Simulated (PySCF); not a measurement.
# RhN₄H₁₂ (+3): ligand-field states

Aim: compute the ligand-field states of RhN₄H₁₂ (+3).

Programs: PySCF 2.14.0, with routines of our own; each step states its level. All values are computed. Atoms count from 0.

### 1 The starting structure

17 atoms, charge 3, states of the metal's open shell are computed; geometry from: model geometry, bond lengths from ionic radii.

### 2 Ligand-field states: state-averaged CASSCF

What the job is given:

```
{"job": {"kind": "lf", "basis": {"metal": "x2c-TZVPall", "ligand": "x2c-SVPall"}, "nevpt": true}, "charge": 3, "metal": "Rh", "open_shell": "d6"}
Rh     0.000000     0.000000     0.000000
N      1.140267     1.140267     1.140267
H      0.980912     0.980912     2.135060
H      2.135059     0.980912     0.980913
H      0.980912     2.135059     0.980913
N     -1.140267    -1.140267     1.140267
H     -0.980912    -0.980912     2.135060
H     -2.135059    -0.980912     0.980913
H     -0.980912    -2.135059     0.980913
N     -1.140267     1.140267    -1.140267
H     -0.980912     0.980912    -2.135060
H     -2.135059     0.980912    -0.980913
H     -0.980912     2.135059    -0.980913
N      1.140267    -1.140267    -1.140267
H      0.980912    -0.980912    -2.135060
H      2.135059    -0.980912    -0.980913
H      0.980912    -2.135059    -0.980913
```

With the program's defaults for keys left out, this is: state-averaged CASSCF of the metal d shell, SC-NEVPT2 on the averaged canonical orbitals, state-interaction spin-orbit coupling.

Run with:

```
$ OMP_NUM_THREADS=1 python lf_run.py task.json out
```

The driver reads the jobs from task.json and runs them one after another.

What it wrote:

```text
basis functions 179, electrons 82, active (6e, 5o)
stage 1: DIIS on the effective Fock matrix, level shift 0.30
cycle   1  E = -5002.8794755914  dE = -5.003e+03  max|g| = 2.310e+00
cycle   2  E = -5004.4011027081  dE = -1.522e+00  max|g| = 8.088e-01
cycle   3  E = -5003.3572501066  dE =  1.044e+00  max|g| = 5.464e-01
cycle   4  E = -5003.9997066918  dE = -6.425e-01  max|g| = 3.294e-01
cycle   5  E = -5003.6643510203  dE =  3.354e-01  max|g| = 3.977e-01
cycle   6  E = -5004.2297845241  dE = -5.654e-01  max|g| = 3.481e-01
cycle   7  E = -5004.5314496072  dE = -3.017e-01  max|g| = 1.889e-01
cycle   8  E = -5004.6620106643  dE = -1.306e-01  max|g| = 7.239e-02
cycle   9  E = -5004.6790919797  dE = -1.708e-02  max|g| = 2.788e-02
cycle  10  E = -5004.6811805633  dE = -2.089e-03  max|g| = 2.849e-02
cycle  11  E = -5004.6820403969  dE = -8.598e-04  max|g| = 2.454e-02
cycle  12  E = -5004.6829743937  dE = -9.340e-04  max|g| = 1.154e-02
cycle  13  E = -5004.6831810168  dE = -2.066e-04  max|g| = 6.197e-03
cycle  14  E = -5004.6832307577  dE = -4.974e-05  max|g| = 4.447e-03
cycle  15  E = -5004.6832670512  dE = -3.629e-05  max|g| = 1.993e-03
cycle  16  E = -5004.6832719824  dE = -4.931e-06  max|g| = 1.381e-03
cycle  17  E = -5004.6832748434  dE = -2.861e-06  max|g| = 8.145e-04
cycle  18  E = -5004.6832757600  dE = -9.166e-07  max|g| = 5.014e-04
cycle  19  E = -5004.6832760818  dE = -3.219e-07  max|g| = 3.286e-04
cycle  20  E = -5004.6832762172  dE = -1.353e-07  max|g| = 2.166e-04
cycle  21  E = -5004.6832762767  dE = -5.951e-08  max|g| = 1.413e-04
cycle  22  E = -5004.6832763014  dE = -2.473e-08  max|g| = 9.282e-05
cycle  23  E = -5004.6832763120  dE = -1.057e-08  max|g| = 6.181e-05
cycle  24  E = -5004.6832763166  dE = -4.633e-09  max|g| = 4.102e-05
cycle  25  E = -5004.6832763187  dE = -2.054e-09  max|g| = 2.715e-05
cycle  26  E = -5004.6832763196  dE = -8.877e-10  max|g| = 1.804e-05
cycle  27  E = -5004.6832763199  dE = -3.856e-10  max|g| = 1.209e-05
cycle  28  E = -5004.6832763201  dE = -1.783e-10  max|g| = 8.000e-06
converged average energy = -5004.6832763201

 mult deg   label        CASSCF/cm-1   NEVPT2/cm-1
   3   3   3T1                 0.0           0.0
   1   2   1E               5742.9        5011.3
   1   3   1T2              9093.9        7065.5
   5   2   5E              -1089.5        8640.6
   1   1   1A1             15480.2       14300.4
   3   3   3T1             12124.8       18944.6
   3   3   3T2             13021.5       19858.1
   3   2   3E              13673.4       21327.2
   3   1   3A1             18045.3       22968.2
   3   1   3A2             18607.6       23979.0
   1   3   1T2             18841.3       25243.0
   3   2   3E              20244.9       25983.4
   1   3   1T1             21442.5       27416.0
   1   1   1A2             22536.2       27654.0
   5   3   5T2             14221.3       28036.6
   3   3   3T2             24738.7       30054.9
   3   3   3T1             24019.9       30166.1
   1   2   1E              26397.5       30276.9
   1   1   1A1             35019.6       35365.0
   1   3   1T1             32697.9       36185.6
   1   3   1T2             34759.3       38748.4
   3   2   3E              29446.8       39460.8
   3   3   3T2             30368.2       40992.9
   3   3   3T1             31741.1       42797.5
   3   3   3T1             38133.8       46146.3
   1   3   1T2             36455.2       46461.4
   3   3   3T2             36119.4       47049.0
   1   2   1E              37442.2       48189.8
   1   1   1A1             38230.1       48604.1
   1   1   1A2             42937.2       51275.5
   3   1   3A2             47448.1       52482.0
   1   3   1T2             47053.6       54587.8
   1   3   1T1             48043.9       55391.7
   1   2   1E              53459.0       59379.3
   3   3   3T1             50283.0       59771.3
   3   3   3T1             57246.1       67269.7
   1   3   1T2             65602.5       69084.4
   1   2   1E              68447.2       70298.5
   3   3   3T2             60394.8       71154.3
   1   3   1T1             60021.9       71980.9
   1   3   1T2             71971.6       79214.6
   1   1   1A1             72298.2       79839.2
   1   1   1A1             92488.4       97295.2

spin-orbit levels / cm-1
      0.00  x2  3T1 0.98
     31.01  x3  3T1 0.98
    430.87  x3  3T1 0.97
    487.57  x1  3T1 0.96
   5303.62  x2  1E 0.98
   7341.46  x3  1T2 0.97
   9098.78  x1  5E 1.00
   9141.11  x3  5E 0.99
   9182.77  x2  5E 0.98
   9220.06  x3  5E 0.97
   9253.50  x1  5E 0.96
  14658.30  x1  1A1 0.96
  19073.49  x3  3T1 0.97
  19083.89  x2  3T1 0.99
  19607.96  x3  3T1 0.97
  19988.50  x1  3T1 0.95
  20016.45  x1  3T2 0.99
  20100.64  x3  3T2 0.95
  20306.16  x3  3T2 0.96
  20346.88  x2  3T2 0.94
  21709.78  x3  3E 0.98
  21764.40  x3  3E 0.99
  23341.17  x3  3A1 0.98
  24023.54  x3  3A2 0.86 5T2 0.07 1T2 0.04
  25662.39  x3  1T2 0.93 3A2 0.04
  26117.86  x3  3E 0.86 5T2 0.08 1T1 0.04
```

It took 15 s on 1 thread of AMD EPYC 9R45, shared host; peak memory 0.47 GiB.

Warnings kept with the result: strongly covalent, metal-shell active space is small for this complex.

In short:

```csv
quantity,value
spin-orbit constant ζ,1017 cm⁻¹
```

Powder susceptibility:

| T (K) | χT (cm³ K/mol) | μ(eff) |
| --- | --- | --- |
| 2 | 0.052 | 0.65 |
| 5 | 0.131 | 1.02 |
| 10 | 0.257 | 1.43 |
| 20 | 0.426 | 1.85 |
| 30 | 0.504 | 2.01 |
| 50 | 0.571 | 2.14 |
| 75 | 0.619 | 2.22 |
| 100 | 0.657 | 2.29 |
| 150 | 0.728 | 2.41 |
| 200 | 0.791 | 2.52 |
| 250 | 0.845 | 2.60 |
| 300 | 0.890 | 2.67 |

### 3 Ligand-field states: state-averaged CASSCF (angle to the S4 axis at 45°)

What the job is given:

```
{"job": {"kind": "lf", "basis": {"metal": "x2c-TZVPall", "ligand": "x2c-SVPall"}, "nevpt": true, "reuse": true}, "charge": 3, "metal": "Rh", "open_shell": "d6"}
Rh     0.000000     0.000000     0.000000
N      0.987500     0.987500     1.396536
H      0.711490     0.711490     2.338893
H      1.995331     0.841184     1.339372
H      0.841184     1.995331     1.339372
N     -0.987500    -0.987500     1.396536
H     -0.711490    -0.711490     2.338893
H     -1.995331    -0.841184     1.339372
H     -0.841184    -1.995331     1.339372
N     -0.987500     0.987500    -1.396536
H     -0.711490     0.711490    -2.338893
H     -1.995331     0.841184    -1.339372
H     -0.841184     1.995331    -1.339372
N      0.987500    -0.987500    -1.396536
H      0.711490    -0.711490    -2.338893
H      1.995331    -0.841184    -1.339372
H      0.841184    -1.995331    -1.339372
```

Method: state-averaged CASSCF of the metal d shell, SC-NEVPT2 on the averaged canonical orbitals, state-interaction spin-orbit coupling.

What it wrote:

```text
basis functions 179, electrons 82, active (6e, 5o)
start from the orbitals of the previous structure
stage 1: DIIS on the effective Fock matrix, level shift 0.30
cycle   1  E = -4998.2187684999  dE = -4.998e+03  max|g| = 6.299e+00
cycle   2  E = -5004.1663052890  dE = -5.948e+00  max|g| = 5.109e-01
cycle   3  E = -5004.5979636204  dE = -4.317e-01  max|g| = 1.617e-01
cycle   4  E = -5004.6450746031  dE = -4.711e-02  max|g| = 1.011e-01
cycle   5  E = -5004.6621219990  dE = -1.705e-02  max|g| = 3.281e-02
cycle   6  E = -5004.6648270465  dE = -2.705e-03  max|g| = 1.816e-02
cycle   7  E = -5004.6654007030  dE = -5.737e-04  max|g| = 6.666e-03
cycle   8  E = -5004.6655088273  dE = -1.081e-04  max|g| = 3.512e-03
cycle   9  E = -5004.6655349202  dE = -2.609e-05  max|g| = 1.632e-03
cycle  10  E = -5004.6655395340  dE = -4.614e-06  max|g| = 7.141e-04
cycle  11  E = -5004.6655405401  dE = -1.006e-06  max|g| = 3.017e-04
cycle  12  E = -5004.6655407281  dE = -1.881e-07  max|g| = 1.590e-04
cycle  13  E = -5004.6655407703  dE = -4.219e-08  max|g| = 1.038e-04
cycle  14  E = -5004.6655407864  dE = -1.606e-08  max|g| = 5.466e-05
cycle  15  E = -5004.6655407900  dE = -3.661e-09  max|g| = 3.791e-05
cycle  16  E = -5004.6655407915  dE = -1.487e-09  max|g| = 2.583e-05
cycle  17  E = -5004.6655407922  dE = -6.858e-10  max|g| = 1.724e-05
cycle  18  E = -5004.6655407925  dE = -2.638e-10  max|g| = 1.231e-05
cycle  19  E = -5004.6655407926  dE = -1.201e-10  max|g| = 9.233e-06
converged average energy = -5004.6655407926

 mult deg   label        CASSCF/cm-1   NEVPT2/cm-1
   1   1   1A1                 0.0           0.0
   3   2   3E               1228.9        5895.5
   1   2   1E              10061.4       13399.8
   3   2   3E               7397.7       17477.5
   5   1   5B1              2431.9       17546.4
   5   1   5A1              4760.7       20139.4
   3   1   3A2             12610.2       21965.0
   3   2   3E              14795.1       23310.2
   1   2   1E              14322.5       23622.0
   1   1   1B1             17922.5       26183.2
   3   1   3A2             15611.7       27126.1
   1   1   1B2             21096.0       27438.3
   5   1   5B2              9740.8       28247.0
   3   1   3B1             17485.8       30182.5
   3   1   3B2             17775.8       30272.3
   1   1   1A1             23821.0       30898.1
   1   2   1E              24688.4       31133.7
   3   1   3A1             18831.6       31927.5
   3   1   3B1             22119.1       33623.8
   3   1   3A1             22177.4       34851.3
   3   1   3B1             25167.7       35863.0
   3   1   3A1             22918.4       35893.2
   1   1   1B2             24327.7       36297.9
   1   1   1A2             25524.3       37038.3
   1   1   1B1             26741.8       37443.8
   3   1   3A2             24193.0       37733.2
   3   1   3A1             27258.9       38442.2
   3   1   3B2             23948.3       39402.8
   1   1   1B1             30646.7       40376.9
   1   1   1A1             30485.3       40428.5
   3   1   3B2             29854.3       40603.8
   5   2   5E              22774.1       42260.6
   3   1   3A2             28379.5       43774.0
   3   2   3E              32380.9       45835.3
   1   1   1B2             36059.9       45948.8
   1   1   1A2             36828.2       46169.1
   1   1   1A1             39926.6       46485.2
   1   1   1B2             31462.3       46722.4
   3   1   3B2             33085.1       47336.3
   3   1   3B1             35038.7       47504.3
   3   1   3A2             37276.4       47529.6
   1   1   1A1             34100.6       48694.5
   1   1   1B1             34984.3       49390.6
   1   2   1E              39220.7       51719.4
   1   1   1B1             41633.1       53382.3
   3   2   3E              37949.7       54987.3
   3   2   3E              38809.6       55012.1
   1   1   1B2             45662.2       56004.0
   1   1   1A2             45950.4       56444.4
   3   2   3E              40260.7       56461.0
   1   1   1A1             45641.4       57714.8
   3   1   3A2             46294.6       58221.4
   3   2   3E              44370.1       60341.7
   3   2   3E              45434.9       61588.2
   1   2   1E              45056.3       61652.3
   1   2   1E              49425.0       61879.1
   1   2   1E              52290.0       66991.3
   1   1   1B2             60814.7       67434.6
   1   1   1B1             59651.9       68726.8
   3   2   3E              55098.1       70339.9

spin-orbit levels / cm-1
      0.00  x1  1A1 0.97
   5668.59  x1  3E 0.98
   5694.84  x1  3E 0.98
   5922.26  x2  3E 0.98
   6144.78  x1  3E 0.98
   6178.82  x1  3E 0.96
  13244.70  x2  1E 0.92 3E 0.06
  17452.93  x1  3E 0.96
  17492.27  x1  3E 0.97
  17755.03  x1  5B1 0.65 3E 0.34
  17764.40  x1  5B1 0.74 3E 0.25
  17793.13  x2  5B1 0.96
  17793.94  x1  5B1 0.99
  17868.63  x2  3E 0.89 1E 0.06
  17886.15  x1  3E 0.62 5B1 0.32
  17902.08  x1  3E 0.70 5B1 0.24
  19695.01  x1  5A1 0.79 3A2 0.19
  19860.51  x2  5A1 0.81 3A2 0.17
  20451.77  x1  5A1 0.98
  20452.70  x1  5A1 0.98
  22579.19  x2  3A2 0.80 5A1 0.16
  22633.90  x1  3A2 0.74 5A1 0.18 3E 0.07
  23328.11  x1  3E 0.99
  23388.96  x1  3E 0.91 3A2 0.06
  23478.66  x2  3E 0.93
  23716.70  x1  3E 0.98
  23734.59  x1  3E 0.99
  23809.96  x2  1E 0.95
  25991.99  x1  1B1 0.91 3B2 0.08
  27279.05  x1  3A2 0.96
```

Wall time 10 s (1 thread of AMD EPYC 9R45, shared host); peak memory 0.46 GiB.

Warnings kept with the result: strongly covalent, metal-shell active space is small for this complex.

In short:

| quantity | value |
| --- | --- |
| spin-orbit constant ζ | 1022 cm⁻¹ |

Powder susceptibility:

```
T (K)  χT (cm³ K/mol)  μ(eff)
    2           0.000    0.04
   20           0.002    0.11
  100           0.008    0.25
  300           0.023    0.43
```

### 4 Ligand-field states: state-averaged CASSCF (angle to the S4 axis at 50°)

What the job is given:

```
{"job": {"kind": "lf", "basis": {"metal": "x2c-TZVPall", "ligand": "x2c-SVPall"}, "nevpt": true, "reuse": true}, "charge": 3, "metal": "Rh", "open_shell": "d6"}
Rh     0.000000     0.000000     0.000000
N      1.069809     1.069809     1.269506
H      0.852925     0.852925     2.242297
H      2.072478     0.918331     1.159466
H      0.918331     2.072478     1.159466
N     -1.069809    -1.069809     1.269506
H     -0.852925    -0.852925     2.242297
H     -2.072478    -0.918331     1.159466
H     -0.918331    -2.072478     1.159466
N     -1.069809     1.069809    -1.269506
H     -0.852925     0.852925    -2.242297
H     -2.072478     0.918331    -1.159466
H     -0.918331     2.072478    -1.159466
N      1.069809    -1.069809    -1.269506
H      0.852925    -0.852925    -2.242297
H      2.072478    -0.918331    -1.159466
H      0.918331    -2.072478    -1.159466
```

Level: state-averaged CASSCF of the metal d shell, SC-NEVPT2 on the averaged canonical orbitals, state-interaction spin-orbit coupling.

What it wrote:

```text
basis functions 179, electrons 82, active (6e, 5o)
start from the orbitals of the previous structure
stage 1: DIIS on the effective Fock matrix, level shift 0.30
cycle   1  E = -5002.4303960206  dE = -5.002e+03  max|g| = 3.477e+00
cycle   2  E = -5004.5086385332  dE = -2.078e+00  max|g| = 3.807e-01
cycle   3  E = -5004.6580845567  dE = -1.494e-01  max|g| = 1.341e-01
cycle   4  E = -5004.6749356982  dE = -1.685e-02  max|g| = 5.406e-02
cycle   5  E = -5004.6789675164  dE = -4.032e-03  max|g| = 2.476e-02
cycle   6  E = -5004.6796008471  dE = -6.333e-04  max|g| = 1.040e-02
cycle   7  E = -5004.6797286458  dE = -1.278e-04  max|g| = 3.713e-03
cycle   8  E = -5004.6797498572  dE = -2.121e-05  max|g| = 1.403e-03
cycle   9  E = -5004.6797543143  dE = -4.457e-06  max|g| = 6.126e-04
cycle  10  E = -5004.6797551175  dE = -8.032e-07  max|g| = 3.328e-04
cycle  11  E = -5004.6797552762  dE = -1.587e-07  max|g| = 1.489e-04
cycle  12  E = -5004.6797553004  dE = -2.422e-08  max|g| = 5.796e-05
cycle  13  E = -5004.6797553070  dE = -6.614e-09  max|g| = 2.532e-05
cycle  14  E = -5004.6797553084  dE = -1.367e-09  max|g| = 1.500e-05
cycle  15  E = -5004.6797553087  dE = -3.838e-10  max|g| = 9.505e-06
converged average energy = -5004.6797553087

 mult deg   label        CASSCF/cm-1   NEVPT2/cm-1
   3   2   3E                  0.0           0.0
   1   1   1A1              2496.3         156.1
   1   2   1E               9120.0        7330.1
   3   1   3A2              6122.5        8029.6
   5   1   5B1               399.8       10541.9
   5   1   5A1              1323.1       11572.5
   1   1   1B1             11586.5       12801.0
   1   1   1B2             14800.0       14449.6
   3   2   3E               9456.9       15782.9
   1   1   1A1             18863.0       19239.6
   3   1   3A2             13484.7       20637.6
   3   2   3E              16057.7       22154.3
   1   2   1E              16531.2       22273.8
   3   1   3B2             14954.9       22334.5
   3   1   3B1             15266.9       23245.0
   3   1   3A1             15961.4       24103.1
   3   1   3A1             19892.0       25373.3
   5   1   5B2             11520.1       25508.3
   3   1   3B1             20189.5       26292.1
   1   1   1B2             21076.4       28031.9
   3   1   3B1             22455.8       28214.6
   3   1   3A1             21613.6       29138.2
   1   1   1A2             23095.5       29603.6
   1   1   1B1             24388.5       30024.6
   1   2   1E              25028.2       30084.1
   3   1   3A2             24197.4       31857.1
   3   2   3E              25522.9       31897.7
   1   1   1B1             28297.9       32597.2
   5   2   5E              18323.7       32678.5
   1   1   1A1             28151.1       32725.9
   3   1   3B2             24749.3       33421.9
   3   1   3A1             27102.0       36027.5
   3   1   3B2             29021.3       36697.0
   1   2   1E              33215.2       37862.1
   1   1   1A1             37138.7       38367.6
   1   1   1A2             34491.3       38513.4
   3   2   3E              31470.5       39811.4
   1   1   1B2             35735.2       40070.6
   3   1   3A2             29413.4       40471.2
   3   1   3B1             33642.2       43185.0
   3   1   3A2             36979.2       43678.8
   1   1   1B2             33261.7       44050.3
   3   1   3B2             34156.0       44828.2
   1   1   1A1             35481.5       45719.7
   3   2   3E              34264.1       45729.1
   1   1   1B1             36022.0       46498.9
   3   2   3E              35882.4       47331.1
   1   2   1E              41689.4       47437.9
   1   1   1B1             42806.4       50898.6
   3   2   3E              39791.3       51172.0
   1   2   1E              40358.7       51227.5
   3   2   3E              41852.7       51319.4
   1   1   1B2             45582.3       52332.7
   1   1   1A2             46423.9       53134.9
   1   1   1A1             43808.7       53789.5
   3   1   3A2             48346.6       56339.1
   1   2   1E              50106.3       58654.3
   3   1   3B1             52271.0       58869.3
   1   2   1E              51947.6       60405.4
   1   1   1A1             55060.6       62263.1

spin-orbit levels / cm-1
      0.00  x1  3E 0.52 1A1 0.47
    167.93  x1  3E 0.98
    195.16  x1  3E 0.99
    387.32  x2  3E 0.98
    598.03  x1  3E 0.98
   1118.24  x1  1A1 0.52 3E 0.45
   7488.58  x2  1E 0.76 3A2 0.20
   8121.60  x1  3A2 0.90 5A1 0.09
   8460.90  x2  3A2 0.72 1E 0.21 5A1 0.06
  11167.03  x1  5B1 0.99
  11178.53  x2  5B1 0.99
  11209.72  x1  5B1 0.98
  11210.48  x1  5B1 0.98
  12178.23  x1  5A1 0.98
  12179.19  x1  5A1 0.98
  12415.29  x2  5A1 0.91 3A2 0.07
  12482.36  x1  5A1 0.90 3A2 0.09
  13161.65  x1  1B1 0.97
  14794.50  x1  1B2 0.97
  16102.84  x1  3E 0.97
  16155.86  x1  3E 0.98
  16410.85  x2  3E 0.96
  16535.24  x1  3E 0.97
  16579.50  x1  3E 0.95
  19643.63  x1  1A1 0.90 3A2 0.07
  21143.08  x2  3A2 0.96
  21290.44  x1  3A2 0.90 1A1 0.06
  22482.63  x1  3E 0.98
  22493.05  x2  3E 0.68 3B2 0.29
  22549.44  x1  3E 0.95
```

It took 9.2 s on 1 thread of AMD EPYC 9R45, shared host; peak memory 0.47 GiB.

Warnings kept with the result: strongly covalent, metal-shell active space is small for this complex.

From this job:

```csv
quantity,value
spin-orbit constant ζ,1018 cm⁻¹
```

Powder susceptibility:

```csv
T (K),χT (cm³ K/mol),μ(eff)
2,0.004,0.18
20,0.042,0.58
100,0.278,1.49
300,0.739,2.43
```

(Part 1 of 3 ends here.)
